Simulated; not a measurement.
# B: what a guessed cell relaxes into, part 2 of 4

Aim: relax a trial structure of B and see where it ends, then test the end with a random kick.

DFT PBE, scalar-relativistic, plane waves, PAW. Earlier steps stand in the parts before.

## Step 4: Full relaxation

The end of the coarse run is made exact in the group found at a tolerance of 0.06 Å and reduced to its primitive cell.

input.yaml reads:

```yaml
crystal:
  lattice:
    - [2.7027274672, 0.0, 0.0]
    - [0.0, 2.7027274672, 0.0]
    - [0.0, 0.0, 2.7027274672]
  atoms:
    - { symbol: B, position: [0.5, 0.0, 0.0] }
    - { symbol: B, position: [0.0, 0.5, 0.0] }
    - { symbol: B, position: [0.0, 0.0, 0.5] }
basis:
  ecutwfc: 420
kpoints:
  mp_grid: { grid: [18, 18, 18] }
hamiltonian:
  xc: pbe
scf:
  occupations: { method: gaussian, width: 0.1 }
output:
  forces: true
  stress: true
  eigenvalues: true
relax:
  adjacent_minimum: "off"
  f_tol: 0.01
  max_steps: 80
  cell: { stress_tol: 0.05 }
```

Started as:

```console
$ dft run input.yaml --threads 1 --pin off --max-ram 2560MiB --backend cpu --events-out ev --progress --plain --runs-dir out
```

Log:

```text
Warning: RAYON_NUM_THREADS=1 ignored (pool sized by the plan → 1); use --threads N
Engine: dft, aarch64-unknown-linux-gnu
Pseudopotentials: kind: paw
Pseudopotential: B, paw, valence charge 3, recommended cutoff 420 eV (normal), B.paw
Functional definition: PBE
  parameter kappa = 0.804
  parameter beta = 0.06672455060314922
  exchange = pbe_x(kappa = kappa, mu = beta*pi^2/3)
  correlation = pbe_c(beta = beta)
Crystal: 3 atoms, lattice volume = 19.743 Å³
Basis set: ecut = 420 eV, 389 PW (Γ), exchange–correlation on 40×40×40 points (8 copies of the dense FFT grid, shifted against one another)
Bands: 9, of which v1, the nominal top of the filled ones, is band 5 counted from 1 (4 counted from 0)
Symmetry: 48 space group operations
Space group: Pm-3m (ITA 221), of the structure as read, at distance tolerance 2.7e-5 Å
k-points: 220 of 5832
Non-local potential: B, projectors of the file, l = 0: 2, l = 1: 2, l = 2: 1
PAW form: soft (Blöchl's): semilocal exchange-correlation on the pseudo side does not see the compensation charge
PAW one-centre angular grid: B, 110 points (default); XC on 64 Gauss nodes
Initial density: superposition of atomic densities (neutral atoms: chi_scale 0, normalization atom), corrected by the library's trained network
Initial wavefunctions: pseudopotential atomic-orbital guess
Functional: x = pbe(κ = 0.804, μ = 0.2195149727645171), c = pbe(β = 0.06672455060314922)
SCF iter   1: F=—  HF=-465.401356 eV  |F-HF|=—  |Δ(HF+E_count)|=         —  Δρ=4.32e-3  dr2=1.86e-3  ethr=1.77e-3  ⟨swp⟩=4.6  Hψ=12265  notcnv=0
preconditioner: auto → none  [metal: Δε(μ)=0.033 eV  Ē_g=13.714 eV  σ=0.100 eV  W_gap=0.18  n_scr=6 (ndim 8)  ℏωp=25.1 eV  f_vac=0.000  D(μ)=0.72/eV (n_scr^D=6)  sad-step TF]
SCF iter   2: F=—  HF=-465.401647 eV  |F-HF|=—  |Δ(HF+E_count)|=   2.91e-4  Δρ=2.63e-3  dr2=7.50e-4  ethr=2.07e-5  ⟨swp⟩=1.5  Hψ=4051  notcnv=0
SCF iter   3: F=—  HF=-465.401840 eV  |F-HF|=—  |Δ(HF+E_count)|=   1.94e-4  Δρ=2.39e-4  dr2=1.42e-5  ethr=8.33e-6  ⟨swp⟩=2.7  Hψ=2883  notcnv=0
SCF iter   4: F=—  HF=-465.401847 eV  |F-HF|=—  |Δ(HF+E_count)|=   6.38e-6  Δρ=8.12e-5  dr2=1.19e-6  ethr=1.58e-7  ⟨swp⟩=2.0  Hψ=2827  notcnv=0
iter 5 did not close the SCF: its close was put off for the readings that it lacked (scf_convergence_deferred on its scf_iter line)
SCF iter   5: F=-465.401847 eV  HF=-465.401847 eV  |F-HF|=6.00e-9  |Δ(HF+E_count)|=   4.38e-7  Δρ=7.80e-6  dr2=1.27e-8  ethr=1.32e-8  ⟨swp⟩=2.2  Hψ=2860  notcnv=0
SCF iter   6: F=-465.401847 eV  HF=-465.401847 eV  |F-HF|=1.57e-10  |Δ(HF+E_count)|=   2.85e-9  Δρ=1.31e-6  dr2=3.90e-10  ethr=1.42e-10  ⟨swp⟩=3.0  Hψ=7535  notcnv=0
SCF 1 converged in 6 iterations: F = -465.401847 eV  dr2 = 3.90e-10
relax step   1: F+E_penalty+E_count = -465.40184725 eV  Δ(F+E_penalty+E_count) = +0.000e0 eV  max|allowed force component| = 5.588e-31 eV/Å  Δτ_max = 0.0000 Å  P = -1.791 GPa  Ω = 19.743 Å³  (6 SCF iters, dr2 threshold 1.00e-7 eV, accepted)
Crystal: 3 atoms, lattice volume = 19.670 Å³
Initial density: handed on by an earlier stage of this run
Initial wavefunctions: those handed on with the density
iter 1 solved again at ethr=3.94e-7 eV; its pass at ethr=3.10e-3 eV (dr2=3.55e-5 eV) is discarded
SCF iter   1: F=—  HF=-465.402585 eV  |F-HF|=—  |Δ(HF+E_count)|=         —  Δρ=3.73e-4  dr2=3.43e-5  ethr=3.94e-7  ⟨swp⟩=1.0  Hψ=14295  notcnv=0
preconditioner: auto → none  [metal: Δε(μ)=0.027 eV  Ē_g=13.750 eV  σ=0.100 eV  W_gap=0.15  n_scr=6 (ndim 8)  ℏωp=25.1 eV  f_vac=0.000  D(μ)=0.71/eV (n_scr^D=6)]
SCF iter   2: F=—  HF=-465.402583 eV  |F-HF|=—  |Δ(HF+E_count)|=   1.46e-6  Δρ=1.42e-4  dr2=3.96e-6  ethr=3.82e-7  ⟨swp⟩=2.0  Hψ=2908  notcnv=0
SCF iter   3: F=-465.402582 eV  HF=-465.402582 eV  |F-HF|=1.64e-8  |Δ(HF+E_count)|=   7.58e-7  Δρ=2.37e-5  dr2=6.84e-8  ethr=3.33e-9  ⟨swp⟩=2.7  Hψ=7165  notcnv=0
SCF 2 converged in 3 iterations: F = -465.402582 eV  dr2 = 6.84e-8
relax step   2: F+E_penalty+E_count = -465.40258233 eV  Δ(F+E_penalty+E_count) = -7.351e-4 eV  max|allowed force component| = 2.849e-31 eV/Å  Δτ_max = 0.0000 Å  P = -0.883 GPa  Ω = 19.670 Å³  energy of the carried Pulay correction = +1.287e-4 eV  (3 SCF iters, dr2 threshold 3.00e-7 eV, accepted)
Crystal: 3 atoms, lattice volume = 19.600 Å³
iter 1 solved again at ethr=3.84e-7 eV; its pass at ethr=3.10e-3 eV (dr2=3.45e-5 eV) is discarded
SCF iter   1: F=—  HF=-465.402900 eV  |F-HF|=—  |Δ(HF+E_count)|=         —  Δρ=3.74e-4  dr2=3.34e-5  ethr=3.84e-7  ⟨swp⟩=1.0  Hψ=14304  notcnv=0
preconditioner: auto → none  [metal: Δε(μ)=0.021 eV  Ē_g=13.787 eV  σ=0.100 eV  W_gap=0.12  n_scr=6 (ndim 8)  ℏωp=25.2 eV  f_vac=0.000  D(μ)=0.71/eV (n_scr^D=6)]
SCF iter   2: F=—  HF=-465.402899 eV  |F-HF|=—  |Δ(HF+E_count)|=   3.46e-7  Δρ=1.47e-4  dr2=4.08e-6  ethr=3.71e-7  ⟨swp⟩=2.0  Hψ=2902  notcnv=0
SCF iter   3: F=-465.402899 eV  HF=-465.402899 eV  |F-HF|=2.06e-8  |Δ(HF+E_count)|=   6.36e-7  Δρ=2.39e-5  dr2=6.87e-8  ethr=3.33e-9  ⟨swp⟩=2.8  Hψ=7142  notcnv=0
SCF 3 converged in 3 iterations: F = -465.402899 eV  dr2 = 6.87e-8
relax step   3: F+E_penalty+E_count = -465.40289867 eV  Δ(F+E_penalty+E_count) = -3.163e-4 eV  max|allowed force component| = 4.076e-30 eV/Å  Δτ_max = 0.0000 Å  P = +0.008 GPa  Ω = 19.600 Å³  energy of the carried Pulay correction = +2.532e-4 eV  (3 SCF iters, dr2 threshold 3.00e-7 eV, accepted)
Initial wavefunctions: pseudopotential atomic-orbital guess (no wavefunctions were taken with the density)
iter 1 solved again at ethr=5.39e-8 eV; its pass at ethr=3.10e-3 eV (dr2=4.85e-6 eV) is discarded
SCF iter   1: F=—  HF=-465.402636 eV  |F-HF|=—  |Δ(HF+E_count)|=         —  Δρ=3.41e-5  dr2=8.20e-8  ethr=5.39e-8  ⟨swp⟩=3.1  Hψ=18416  notcnv=0
preconditioner: auto → none  [metal: Δε(μ)=0.019 eV  Ē_g=13.787 eV  σ=0.100 eV  W_gap=0.11  n_scr=6 (ndim 8)  ℏωp=25.2 eV  f_vac=0.000  D(μ)=0.71/eV (n_scr^D=6)]
SCF iter   2: F=—  HF=-465.402645 eV  |F-HF|=—  |Δ(HF+E_count)|=   9.49e-6  Δρ=1.72e-5  dr2=2.12e-8  ethr=9.11e-10  ⟨swp⟩=1.2  Hψ=2089  notcnv=0
SCF iter   3: F=-465.402645 eV  HF=-465.402645 eV  |F-HF|=1.17e-11  |Δ(HF+E_count)|=   2.33e-8  Δρ=4.54e-7  dr2=2.53e-11  ethr=1.00e-12  ⟨swp⟩=5.1  Hψ=9652  notcnv=0
SCF 4 converged in 3 iterations: F = -465.402645 eV  dr2 = 2.53e-11
relax step   4: F+E_penalty+E_count = -465.40264528 eV  Δ(F+E_penalty+E_count) = +2.534e-4 eV  max|allowed force component| = 1.665e-30 eV/Å  Δτ_max = 0.0000 Å  P = -0.005 GPa  Ω = 19.600 Å³  stress off target by 5.26e-3 GPa  SCF on the basis re-selected at this cell (its energy is not comparable with the rows above)  (3 SCF iters)
basis re-selected at this cell: Δ(F+E_penalty+E_count) = +2.534e-4 eV, ΔP = -0.013 GPa vs the last step (what re-selecting the basis moved, of the pressure what is left beyond the Pulay correction that the steps carried, after the strain that the cell walked since its last selection, with what the two solves' SCF thresholds leave and, on support functions, any second-order correction that the steps lacked; it is no measure of the basis error at this ecutwfc). This SCF's stress stands 5.26e-3 GPa from its target on what of the cell is left free (relax.cell.stress_tol is 5.00e-2 GPa) and its largest allowed force component is 1.67e-30 eV/Å (relax.f_tol is 1.00e-2 eV/Å): within both
SCF converged after 3 iterations
Free energy (F): -465.402645 eV
Harris-Foulkes:  -465.402645 eV  (|F-HF|=1.17e-11)
Internal energy: -465.399099 eV  (E = F + TS)
E sigma→0 (E₀):  -465.400872 eV
Entropy (-TS):   -0.003546 eV (-1.182 meV/atom)
Fermi energy:    11.347359 eV
--- Per-component energies (eV) ---
  E_band       = 40.601164
  E_kinetic    = 145.663327
  E_local      = -33.021451  (includes V_loc(G=0)·N_el)
  E_nonlocal   = 34.813300
  E_hartree    = 7.914170
  E_xc         = -96.727545
  E_vxc        = -114.978006  (∫ρ·V_xc dr)
  E_paw        = -235.473559  (= ΣΔE_a)
  E_vpaw       = -7.704353  (= ΣTr[D̂ρ^β])
  E_aug_tail   = -0.000011  (compensation charges beyond the density's cutoff)
  E_ewald      = -288.567330
  E_smearing   = -0.003546  (= −TS)
  E_closure    = -0.000000  (closes the sum)
  Σ components = -465.402645   (vs F -465.402645, Δ=0.00e0)
--- Forces (eV/Å), atoms counted from 1 ---
  atom   1  B      0.00000000    -0.00000000    -0.00000000
  atom   2  B     -0.00000000    -0.00000000    -0.00000000
  atom   3  B      0.00000000     0.00000000    -0.00000000
  max |Σ_I F_I| component: 2.89e-30 eV/Å
--- Stress (GPa, compression-positive) ---
       -0.005260       0.000000       0.000000
        0.000000      -0.005260      -0.000000
        0.000000      -0.000000      -0.005260
  P = ⅓ Tr σ = -0.0053 GPa (-0.053 kbar)
--- Band table (eV; the first three rows and the last of 220) ---
  k-point 0: bands = ["-5.5296", "7.6937", "7.6937", "7.6937", "15.5925", "15.5925", "17.9355", "21.3221", "21.3221"]
  k-point 1: bands = ["-5.4805", "7.3525", "7.7474", "7.7474", "15.5861", "15.8236", "18.1682", "21.1766", "21.1766"]
  k-point 2: bands = ["-5.3335", "6.4873", "7.9076", "7.9076", "15.5669", "16.2581", "18.9623", "20.7211", "20.7211"]
  k-point 219: bands = ["1.7096", "5.8912", "5.8912", "5.8912", "8.7634", "8.7634", "8.7634", "16.2567", "28.5841"]
--- Relaxed structure (3 steps of the walk, 3 accepted, 1 SCFs on fresh bases) ---
  F+E_penalty+E_count = -465.40264528 eV   max|allowed force component| = 1.665e-30 eV/Å   (the final SCF, on the basis selected at the relaxed cell)
  cell:  # Å, volume = 19.6001 Å³
    - [2.696202115293505, -5.135813185032629e-34, -6.419766481290786e-35]
    - [-4.49383653690355e-34, 2.696202115293505, 6.419766481290786e-35]
    - [-6.419766481290786e-35, 6.419766481290786e-35, 2.696202115293505]
  atoms:
    - { symbol: B, position: [0.49999999999999994, 7.732069770831189e-38, -2.3196209312556645e-38] }
    - { symbol: B, position: [-1.3898376492479417e-49, 0.49999999999999994, 4.0091470651382935e-50] }
    - { symbol: B, position: [2.2718500035783663e-50, -1.7783760472944236e-37, 0.49999999999999994] }
```

Wall time 12 s (1 thread of Arm Neoverse V1, shared host); peak memory 0.32 GiB.

The steps of the relaxation:

| step | energy from step 1 (eV/cell) | largest force component (eV/Å) | pressure (GPa) | volume (Å³) |
| --- | --- | --- | --- | --- |
| 1 | 0.0000 | 0.0000 | -1.79 | 19.74 |
| 2 | -0.0007 | 0.0000 | -0.88 | 19.67 |
| 3 | -0.0011 | 0.0000 | 0.01 | 19.60 |
| 4 | -0.0008 | 0.0000 | -0.01 | 19.60 |

Step 1 is the start. Step 4 repeats the geometry before it on a plane-wave basis chosen anew for that cell, so its energy need not be comparable with the rows above.

|  | before | after | change |
| --- | --- | --- | --- |
| a (Å) | 2.703 | 2.696 | -0.2 % |
| b (Å) | 2.703 | 2.696 | -0.2 % |
| c (Å) | 2.703 | 2.696 | -0.2 % |
| volume (Å³/atom) | 6.58 | 6.53 | -0.7 % |
| shortest distance (Å) | 1.911 | 1.907 | -0.2 % |
| space group (0.01 Å) | Pm-3m | Pm-3m | same |

Forces and stress were held to the start's 48 operations: a distortion of lower symmetry was not tested.

## Step 5: Changing settings: occupations.method cold, occupations.width 0.15, accuracy low

input.yaml reads:

```yaml
crystal:
  lattice:
    - [2.6962021153, 0.0, 0.0]
    - [0.0, 2.6962021153, 0.0]
    - [0.0, 0.0, 2.6962021153]
  atoms:
    - { symbol: B, position: [0.5, 0.0, 0.0] }
    - { symbol: B, position: [0.0, 0.5, 0.0] }
    - { symbol: B, position: [0.0, 0.0, 0.5] }
basis:
  ecutwfc: 420
kpoints:
  mp_grid: { grid: [18, 18, 18] }
hamiltonian:
  xc: pbe
scf:
  occupations: { method: cold, width: 0.15 }
output:
  forces: true
  eigenvalues: true
  stress: true
accuracy: low
```

Started as:

```console
$ dft run input.yaml --threads 1 --pin off --max-ram 2560MiB --backend cpu --events-out ev --progress --plain --runs-dir out
```

Log, cut to the lines that bear on the results:

```text
Warning: RAYON_NUM_THREADS=1 ignored (pool sized by the plan → 1); use --threads N
[...]
[... 3 set-up lines as earlier in the session ...]
[...]
Crystal: 3 atoms, lattice volume = 19.600 Å³
Basis set: ecut = 420 eV, 389 PW (Γ), exchange–correlation on 40×40×40 points (8 copies of the dense FFT grid, shifted against one another)
[...]
  atom   2  B      0.00000000    -0.00000000    -0.00000000
  atom   3  B     -0.00000000     0.00000000     0.00000000
[...]
--- Stress (GPa, compression-positive) ---
        0.007095       0.000000       0.000000
        0.000000       0.007095       0.000000
        0.000000       0.000000       0.007095
  P = ⅓ Tr σ = 0.0071 GPa (0.071 kbar)
--- Band table (eV; the first three rows and the last of 220) ---
  k-point 0: bands = ["-5.5296", "7.6937", "7.6937", "7.6937", "15.5925", "15.5925", "17.9355", "21.3221", "21.3221"]
[...]
```

Wall time 2.4 s (1 thread of Arm Neoverse V1, shared host); peak memory 0.29 GiB.

```
    run     ending        energy change  pressure (GPa)  gap (eV)  force (eV/Å)  cycles   time
 step 4  converged                    0             0.0      0.00          0.00       -   12 s
variant  converged  +0.2 meV/atom (σ→0)             0.0      0.00          0.00       5  2.4 s
```

Changing the smearing leaves the energy as it was (+0.2 meV/atom).

## Step 6: Kick test: the unmoved cell on a coarse mesh

input.yaml reads:

```yaml
crystal:
  lattice:
    - [2.6962021153, 0.0, 0.0]
    - [0.0, 2.6962021153, 0.0]
    - [0.0, 0.0, 5.3924042306]
  atoms:
    - { symbol: B, position: [0.5, 0.0, 0.5] }
    - { symbol: B, position: [0.5, 0.0, 0.0] }
    - { symbol: B, position: [0.0, 0.5, 0.0] }
    - { symbol: B, position: [0.0, 0.5, 0.5] }
    - { symbol: B, position: [0.0, 1.0, 0.25] }
    - { symbol: B, position: [0.0, 1.0, 0.75] }
basis:
  ecutwfc: 420
kpoints:
  mp_grid: { grid: [8, 8, 4] }
hamiltonian:
  xc: pbe
scf:
  occupations: { method: gaussian, width: 0.2 }
  lower_state_search: "off"
output:
  forces: true
  stress: true
  eigenvalues: true
```

Started as:

```console
$ dft run input.yaml --threads 1 --pin off --max-ram 2560MiB --backend cpu --events-out ev --progress --plain --runs-dir out
```

Log, cut to the lines that bear on the results:

```text
[...]
SCF converged after 6 iterations
Free energy (F): -930.819108 eV
[...]
E sigma→0 (E₀):  -930.799731 eV
Entropy (-TS):   -0.038754 eV (-6.459 meV/atom)
Fermi energy:    11.284146 eV
[...]
--- Forces (eV/Å), atoms counted from 1 ---
  atom   1  B     -0.00000000    -0.00000000     0.00000000
  atom   2  B      0.00000000    -0.00000000     0.00000000
  atom   3  B      0.00000000    -0.00000000     0.00000000
[...]
  atom   6  B      0.00000000     0.00000000     0.00000000
[...]
--- Stress (GPa, compression-positive) ---
       -0.649784       0.000000       0.000000
        0.000000      -0.649784       0.000000
        0.000000       0.000000      -0.649717
  P = ⅓ Tr σ = -0.6498 GPa (-6.498 kbar)
--- Band table (eV; the first three rows and the last of 45) ---
  k-point 0: bands = ["-5.5293", "-2.2851", "-0.5282", "7.6943", "7.6943", "7.6943", "10.6501", "10.6501", "14.8032", "14.8032", "15.3671", "15.5931", "15.5931", "17.4499", "17.9356"]
[...]
```

Run time: 1.6 s. Hardware: 1 thread of Arm Neoverse V1, shared host; peak memory 0.28 GiB.

The cell holds 6 atoms, 2 times the relaxed one.

[end of part 2 of 4]
